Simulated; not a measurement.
**H started in the widest void in zincblende HgS, 65 atoms, charge −1**

How high is the barrier for this jump? The start is relaxed, a band joins it to the far end, and PBEsol and HSE06 are the levels used.

Program: an electronic-structure code, PAW, plane waves. These are calculated values, not measurements.

### 1 The starting cell

65 atoms (32 Hg, 32 S, 1 H); a = 11.754 Å, b = 11.754 Å, c = 11.754 Å, α = 90.00°, β = 90.00°, γ = 90.00°. All atoms were shaken off their sites by about 0.02 Å along each axis. Defect site 1: (0.375, 0.375, 0.375).

The runs, in order: (2) PBEsol relaxation at the single k point (¼, ¼, ¼), on 1 × NVIDIA GB200 with 8 threads of Arm Neoverse-V2; (3) HSE06 single point at the single k point (¼, ¼, ¼), on 1 × NVIDIA GB200 with 8 threads of Arm Neoverse-V2; (4) PBEsol band at the single k point (¼, ¼, ¼), on 1 × NVIDIA GB200 with 8 threads of Arm Neoverse-V2; (5) HSE06 single point at the single k point (¼, ¼, ¼), on 1 × NVIDIA GB200 with 8 threads of Arm Neoverse-V2.

### 2 Relaxation of the positions (PBEsol)

Contents of in.yaml:

```yaml
crystal:
  lattice:
    - [11.754090, 0.000000, 0.000000]
    - [0.000000, 11.754090, 0.000000]
    - [0.000000, 0.000000, 11.754090]
  atoms:
    - { symbol: Hg, position: [0.001530, 0.000051, 0.001338] }
    - { symbol: Hg, position: [0.000186, 0.000435, 0.498135] }
    - { symbol: Hg, position: [0.999099, 0.499137, 0.998959] }
    - { symbol: Hg, position: [0.998758, 0.502466, 0.500729] }
    - { symbol: Hg, position: [0.499704, 0.001259, 0.999618] }
    - { symbol: Hg, position: [0.499894, 0.000299, 0.498678] }
    - { symbol: Hg, position: [0.499363, 0.499770, 0.998278] }
    - { symbol: Hg, position: [0.497990, 0.503862, 0.502052] }
    - { symbol: Hg, position: [0.247933, 0.250745, 0.001088] }
    - { symbol: Hg, position: [0.248612, 0.251895, 0.499960] }
    - { symbol: Hg, position: [0.248308, 0.751868, 0.998901] }
    - { symbol: Hg, position: [0.248922, 0.746575, 0.503227] }
    - { symbol: Hg, position: [0.751190, 0.251590, 0.998616] }
    - { symbol: Hg, position: [0.747036, 0.250494, 0.497601] }
    - { symbol: Hg, position: [0.749821, 0.749558, 0.998363] }
    - { symbol: Hg, position: [0.751273, 0.748448, 0.502368] }
    - { symbol: Hg, position: [0.248589, 0.998666, 0.248389] }
    - { symbol: Hg, position: [0.250130, 0.000327, 0.752635] }
    - { symbol: Hg, position: [0.247680, 0.500820, 0.255206] }
    - { symbol: Hg, position: [0.251030, 0.500880, 0.751549] }
    - { symbol: Hg, position: [0.750338, 0.996843, 0.251897] }
    - { symbol: Hg, position: [0.749291, 0.998972, 0.748985] }
    - { symbol: Hg, position: [0.750462, 0.501916, 0.252100] }
    - { symbol: Hg, position: [0.750449, 0.502320, 0.749798] }
    - { symbol: Hg, position: [0.999047, 0.250808, 0.252287] }
    - { symbol: Hg, position: [0.002732, 0.251929, 0.750727] }
    - { symbol: Hg, position: [0.998689, 0.751117, 0.250588] }
    - { symbol: Hg, position: [0.999572, 0.747936, 0.751429] }
    - { symbol: Hg, position: [0.499816, 0.250681, 0.249106] }
    - { symbol: Hg, position: [0.498379, 0.250379, 0.746613] }
    - { symbol: Hg, position: [0.497916, 0.749723, 0.250221] }
    - { symbol: Hg, position: [0.499292, 0.750393, 0.753201] }
    - { symbol: S, position: [0.124998, 0.127706, 0.123702] }
    - { symbol: S, position: [0.126730, 0.124256, 0.624944] }
    - { symbol: S, position: [0.121408, 0.623962, 0.123548] }
    - { symbol: S, position: [0.123311, 0.625858, 0.622543] }
    - { symbol: S, position: [0.625249, 0.125817, 0.126101] }
    - { symbol: S, position: [0.624464, 0.124621, 0.625728] }
    - { symbol: S, position: [0.625922, 0.627350, 0.125139] }
    - { symbol: S, position: [0.626499, 0.624581, 0.623485] }
    - { symbol: S, position: [0.374210, 0.373139, 0.125042] }
    - { symbol: S, position: [0.375271, 0.373402, 0.624992] }
    - { symbol: S, position: [0.371562, 0.872708, 0.123752] }
    - { symbol: S, position: [0.372885, 0.874030, 0.622146] }
    - { symbol: S, position: [0.876782, 0.376584, 0.125481] }
    - { symbol: S, position: [0.872247, 0.376295, 0.625201] }
    - { symbol: S, position: [0.876517, 0.875775, 0.123880] }
    - { symbol: S, position: [0.877050, 0.874155, 0.624120] }
    - { symbol: S, position: [0.372355, 0.125890, 0.373843] }
    - { symbol: S, position: [0.379324, 0.125734, 0.872279] }
    - { symbol: S, position: [0.373608, 0.625567, 0.374504] }
    - { symbol: S, position: [0.373394, 0.624217, 0.873395] }
    - { symbol: S, position: [0.877628, 0.122831, 0.375150] }
    - { symbol: S, position: [0.874674, 0.123800, 0.874650] }
    - { symbol: S, position: [0.873886, 0.626942, 0.376747] }
    - { symbol: S, position: [0.874513, 0.625292, 0.878354] }
    - { symbol: S, position: [0.124678, 0.374637, 0.375713] }
    - { symbol: S, position: [0.124053, 0.373629, 0.876020] }
    - { symbol: S, position: [0.128981, 0.875430, 0.377195] }
    - { symbol: S, position: [0.124271, 0.874597, 0.874193] }
    - { symbol: S, position: [0.628084, 0.377365, 0.375944] }
    - { symbol: S, position: [0.623147, 0.375003, 0.874456] }
    - { symbol: S, position: [0.623931, 0.875088, 0.376941] }
    - { symbol: S, position: [0.625615, 0.876090, 0.875925] }
    - { symbol: H, position: [0.375201, 0.375022, 0.378632] }
  symmetry: { detect: false }
kpoints:
  mp_grid: { grid: [1, 1, 1], shift: [0.25, 0.25, 0.25] }
hamiltonian:
  xc: pbesol
total_charge: -1
scf:
  occupations: { method: fermi_dirac, width: 0.01 }
relax:
  f_tol: 0.03
  max_steps: 80
  escape_saddle: false
  adjacent_minimum: "off"
output:
  forces: true
  eigenvalues: true
  populations: true
  charged_corrections: { epsilon: 18 }
```

Run with:

```sh
> dft run in.yaml --threads 8 --pin off --max-ram 118750MiB --runs-dir r --events-out ev --progress --plain --backend cuda --devices 0, --max-vram 170GiB
```

From the report of the run (the log itself wasn't saved):

```
                           item             value
                    plane waves             31559
                       k points                 1
                          bands               501
                      electrons               834
SCF iterations of the last step                 7
               free energy (eV)      -465710.4038
        E at zero smearing (eV)      -465710.4038
              Fermi energy (eV)             8.595
           largest force (eV/Å)  0.009 on atom 42
             monopole term (eV)             0.097
```

It took 7.3 s on 1 × NVIDIA GB200 with 8 threads of Arm Neoverse-V2, shared host; peak host memory 2 GiB.

The walk:

```
accepted step  energy change (eV)  largest force component (eV/Å)  SCF cycles
            1               0.000                           0.609           8
            2              -0.413                           0.312           6
            3              -0.583                           0.273           6
            4              -0.595                           0.885           6
            5              -0.741                           0.121           5
            6              -0.749                           0.150           6
            7              -0.750                           0.052           6
            8              -0.754                           0.043           7
            9              -0.756                           0.009           7
```

Largest shifts, less the median shift:

```
atom  shift (Å)      dx      dy      dz
 H65      0.617   0.349   0.374   0.345
 S42      0.264  -0.099  -0.070   0.235
 S40      0.255  -0.177  -0.139  -0.119
 S51      0.243  -0.077   0.217  -0.076
 Hg8      0.220  -0.102  -0.152  -0.122
 S61      0.219   0.168  -0.109  -0.088
Hg30      0.140   0.036  -0.039   0.129
 S56      0.128  -0.073  -0.024  -0.102
```

Distances from the placed atom H65:

```
atom  before (Å)  after (Å)  own shift (Å)
 Hg8       2.546      1.711          0.225
Hg10       2.518      2.760          0.088
Hg19       2.557      2.768          0.086
Hg29       2.569      2.783          0.089
 S42       2.896      2.859          0.256
 S51       2.945      2.862          0.243
 S61       2.973      2.867          0.226
 S57       2.945      3.323          0.019
```

At the single k point (¼, ¼, ¼) the filled levels end at 8.282 eV and the empty ones begin at 8.908 eV, a spacing of 0.63 eV.

### 3 HSE06 single point

Contents of in.yaml:

```yaml
crystal:
  lattice:
    - [11.754090, 0.000000, 0.000000]
    - [0.000000, 11.754090, 0.000000]
    - [0.000000, 0.000000, 11.754090]
  atoms:
    - { symbol: Hg, position: [0.999446, 0.999923, 0.999821] }
    - { symbol: Hg, position: [0.995115, 0.995529, 0.502041] }
    - { symbol: Hg, position: [0.995063, 0.502224, 0.995511] }
    - { symbol: Hg, position: [0.000888, 0.500838, 0.500633] }
    - { symbol: Hg, position: [0.502085, 0.995567, 0.995552] }
    - { symbol: Hg, position: [0.500364, 0.001212, 0.500332] }
    - { symbol: Hg, position: [0.500280, 0.500460, 0.001064] }
    - { symbol: Hg, position: [0.489615, 0.490761, 0.490945] }
    - { symbol: Hg, position: [0.251015, 0.251271, 0.003046] }
    - { symbol: Hg, position: [0.254378, 0.254814, 0.503804] }
    - { symbol: Hg, position: [0.246783, 0.751791, 0.004178] }
    - { symbol: Hg, position: [0.247086, 0.756888, 0.501725] }
    - { symbol: Hg, position: [0.751451, 0.247540, 0.004289] }
    - { symbol: Hg, position: [0.756138, 0.247722, 0.501688] }
    - { symbol: Hg, position: [0.749219, 0.749551, 0.999161] }
    - { symbol: Hg, position: [0.743612, 0.744087, 0.497493] }
    - { symbol: Hg, position: [0.251072, 0.003290, 0.251253] }
    - { symbol: Hg, position: [0.246859, 0.004111, 0.751566] }
    - { symbol: Hg, position: [0.254363, 0.503816, 0.254611] }
    - { symbol: Hg, position: [0.246863, 0.501930, 0.757007] }
    - { symbol: Hg, position: [0.751458, 0.004277, 0.247579] }
    - { symbol: Hg, position: [0.749239, 0.999100, 0.749490] }
    - { symbol: Hg, position: [0.756106, 0.501857, 0.247555] }
    - { symbol: Hg, position: [0.743718, 0.497430, 0.744212] }
    - { symbol: Hg, position: [0.002863, 0.251691, 0.251583] }
    - { symbol: Hg, position: [0.003495, 0.247594, 0.751567] }
    - { symbol: Hg, position: [0.003548, 0.751791, 0.247591] }
    - { symbol: Hg, position: [0.998555, 0.749462, 0.749364] }
    - { symbol: Hg, position: [0.503127, 0.254719, 0.254589] }
    - { symbol: Hg, position: [0.501711, 0.246914, 0.756917] }
    - { symbol: Hg, position: [0.501603, 0.756966, 0.246989] }
    - { symbol: Hg, position: [0.496539, 0.744620, 0.744595] }
    - { symbol: S, position: [0.123458, 0.124107, 0.124043] }
    - { symbol: S, position: [0.121945, 0.122598, 0.621674] }
    - { symbol: S, position: [0.121901, 0.621793, 0.122577] }
    - { symbol: S, position: [0.125543, 0.625562, 0.625446] }
    - { symbol: S, position: [0.621388, 0.122577, 0.122585] }
    - { symbol: S, position: [0.625167, 0.125669, 0.625325] }
    - { symbol: S, position: [0.625060, 0.625416, 0.125575] }
    - { symbol: S, position: [0.611679, 0.612588, 0.612651] }
    - { symbol: S, position: [0.374985, 0.375500, 0.126045] }
    - { symbol: S, position: [0.367132, 0.367318, 0.644260] }
    - { symbol: S, position: [0.372706, 0.878321, 0.122276] }
    - { symbol: S, position: [0.373635, 0.878023, 0.626308] }
    - { symbol: S, position: [0.877735, 0.373310, 0.122660] }
    - { symbol: S, position: [0.877333, 0.374212, 0.626302] }
    - { symbol: S, position: [0.873109, 0.873636, 0.122928] }
    - { symbol: S, position: [0.868529, 0.868979, 0.623006] }
    - { symbol: S, position: [0.375052, 0.126231, 0.375482] }
    - { symbol: S, position: [0.372710, 0.122188, 0.878263] }
    - { symbol: S, position: [0.367317, 0.643914, 0.367320] }
    - { symbol: S, position: [0.373528, 0.626499, 0.878002] }
    - { symbol: S, position: [0.877770, 0.122724, 0.373243] }
    - { symbol: S, position: [0.873092, 0.122996, 0.873545] }
    - { symbol: S, position: [0.877285, 0.626459, 0.374063] }
    - { symbol: S, position: [0.868528, 0.623153, 0.868936] }
    - { symbol: S, position: [0.125903, 0.375690, 0.375586] }
    - { symbol: S, position: [0.121866, 0.373123, 0.878260] }
    - { symbol: S, position: [0.122048, 0.878293, 0.373097] }
    - { symbol: S, position: [0.122378, 0.873546, 0.873456] }
    - { symbol: S, position: [0.642656, 0.367928, 0.367774] }
    - { symbol: S, position: [0.626159, 0.373893, 0.877786] }
    - { symbol: S, position: [0.626183, 0.877780, 0.373874] }
    - { symbol: S, position: [0.622900, 0.869009, 0.868975] }
    - { symbol: H, position: [0.405139, 0.406752, 0.407315] }
  symmetry: { detect: false }
kpoints:
  mp_grid: { grid: [1, 1, 1], shift: [0.25, 0.25, 0.25] }
hamiltonian:
  xc: hse06
total_charge: -1
scf:
  occupations: { method: fermi_dirac, width: 0.01 }
output:
  forces: true
  eigenvalues: true
  populations: true
  charged_corrections: { epsilon: 18 }
  eigenstates: { kpoints: [[0.25, 0.25, 0.25]], e_range: [-6.0, 6.0], localisation: true }
```

Run with:

```sh
> dft run in.yaml --threads 8 --pin off --max-ram 118750MiB --runs-dir r --events-out ev --progress --plain --backend cuda --devices 0, --max-vram 170GiB
```

The log of this run was not kept. Its report gave:

```
                   item             value
            plane waves             31559
               k points                 1
                  bands               501
              electrons               834
         SCF iterations                22
   outer exchange loops                 2
       free energy (eV)      -471035.3989
E at zero smearing (eV)      -471035.3989
      Fermi energy (eV)             8.659
   largest force (eV/Å)  0.244 on atom 51
     monopole term (eV)             0.097
```

Wall time 34 s (1 × NVIDIA GB200 with 8 threads of Arm Neoverse-V2, shared host); peak host memory 5 GiB.

At the single k point (¼, ¼, ¼) the filled levels end at 8.082 eV and the empty ones begin at 9.237 eV, a spacing of 1.16 eV.

The states next to the gap (eigenstates.tsv), from the top filled level:

```
level (eV)  spin  filling  atoms sharing it  main element  its share  largest atom
      0.00  both     2.00               9.8             S       0.54    H65 (0.20)
      1.16  both     0.00              59.7             S       0.51             –
```


(Part 1 of 2 ends here.)
